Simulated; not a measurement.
Write a Python script for the program's Python interface that makes a rigid scan of one bond length of C2H5BS, SMILES BSC=C. Use (for the species named): r2scan0, def2-SVP basis, multiplicity 1.

```yaml
atoms:
  - { symbol: B, position_ang: [-0.3740, 1.7303, 0.2917] }
  - { symbol: S, position_ang: [1.2045, 0.8429, 0.4383] }
  - { symbol: C, position_ang: [0.5693, -0.5575, -0.5109] }
  - { symbol: C, position_ang: [0.1305, -1.5953, 0.1186] }
  - { symbol: H, position_ang: [-0.6020, 2.4892, -0.6553] }
  - { symbol: H, position_ang: [-1.2679, 1.6428, 1.0900] }
  - { symbol: H, position_ang: [0.7244, -0.5566, -1.5743] }
  - { symbol: H, position_ang: [-0.0004, -1.6054, 1.1966] }
  - { symbol: H, position_ang: [-0.2959, -2.4367, -0.4117] }
```

The script, `scan.py`:
```python
import dft
import numpy as np


def main() -> None:
    c2h5bs = (
        dft.Crystal.molecule()
        .atom("B", [-0.374, 1.7303, 0.2917])
        .atom("S", [1.2045, 0.8429, 0.4383])
        .atom("C", [0.5693, -0.5575, -0.5109])
        .atom("C", [0.1305, -1.5953, 0.1186])
        .atom("H", [-0.602, 2.4892, -0.6553])
        .atom("H", [-1.2679, 1.6428, 1.09])
        .atom("H", [0.7244, -0.5566, -1.5743])
        .atom("H", [-0.0004, -1.6054, 1.1966])
        .atom("H", [-0.2959, -2.4367, -0.4117])
    )

    symbols = [site.symbol for site in c2h5bs.cartesian_sites]
    start = np.array([site.position_ang for site in c2h5bs.cartesian_sites])
    axis = (start[7] - start[3]) / np.linalg.norm(start[7] - start[3])
    moving = [7]
    lengths, energies = [0.956, 0.999, 1.043, 1.086, 1.129, 1.173, 1.216, 1.281], []
    for length in lengths:
        xyz = start.copy()
        xyz[moving] += (length - np.linalg.norm(start[7] - start[3])) * axis
        point = dft.Crystal.molecule()
        for symbol, place in zip(symbols, xyz):
            point = point.atom(symbol, place.tolist())
        model = point.calculation().basis(gaussian="def2-SVP").functional("r2scan0")
        data = model.run(threads=1, backend="cpu").report
        energies.append(data["free_energy_ev"])
        print(f"r = {length:6.3f} A  E = {energies[-1]:.5f} eV  <S^2> = {abs(data['mean_field']['state']['spin_squared']):.3f}")

    fit = np.polynomial.Polynomial.fit(lengths, np.array(energies) - min(energies), 4).convert()
    roots = [r.real for r in fit.deriv().roots() if abs(r.imag) < 1e-9 and fit.deriv(2)(r.real) > 0]
    r_e = min(roots, key=lambda r: abs(r - lengths[int(np.argmin(energies))]))
    print(f"minimum of the fit at {r_e:.4f} A, force constant {fit.deriv(2)(r_e):.2f} eV/A^2")


if __name__ == "__main__":
    main()
```

Running `python scan.py` prints:
```text
r =  0.956 A  E = -13656.66880 eV  <S^2> = 0.000
r =  0.999 A  E = -13656.91218 eV  <S^2> = 0.000
r =  1.043 A  E = -13657.04620 eV  <S^2> = 0.000
r =  1.086 A  E = -13657.08862 eV  <S^2> = 0.000
r =  1.129 A  E = -13657.06243 eV  <S^2> = 0.000
r =  1.173 A  E = -13656.98028 eV  <S^2> = 0.000
r =  1.216 A  E = -13656.85820 eV  <S^2> = 0.000
r =  1.281 A  E = -13656.61628 eV  <S^2> = 0.000
minimum of the fit at 1.0892 A, force constant 36.44 eV/A^2
```

Total energies depend on the basis set; only differences at equal settings carry meaning. The rest of the molecule is held rigid at a force-field or estimated start geometry, and the basis set is modest; single-reference methods fail as a bond breaks. The orbitals are restricted, so S² is zero by construction. Hardware and time: 34 s on 1 thread of Arm Neoverse V2 (shared host), peak memory 0.24 GiB.

(Lines on the test bed's own set-up are left out of the output.)
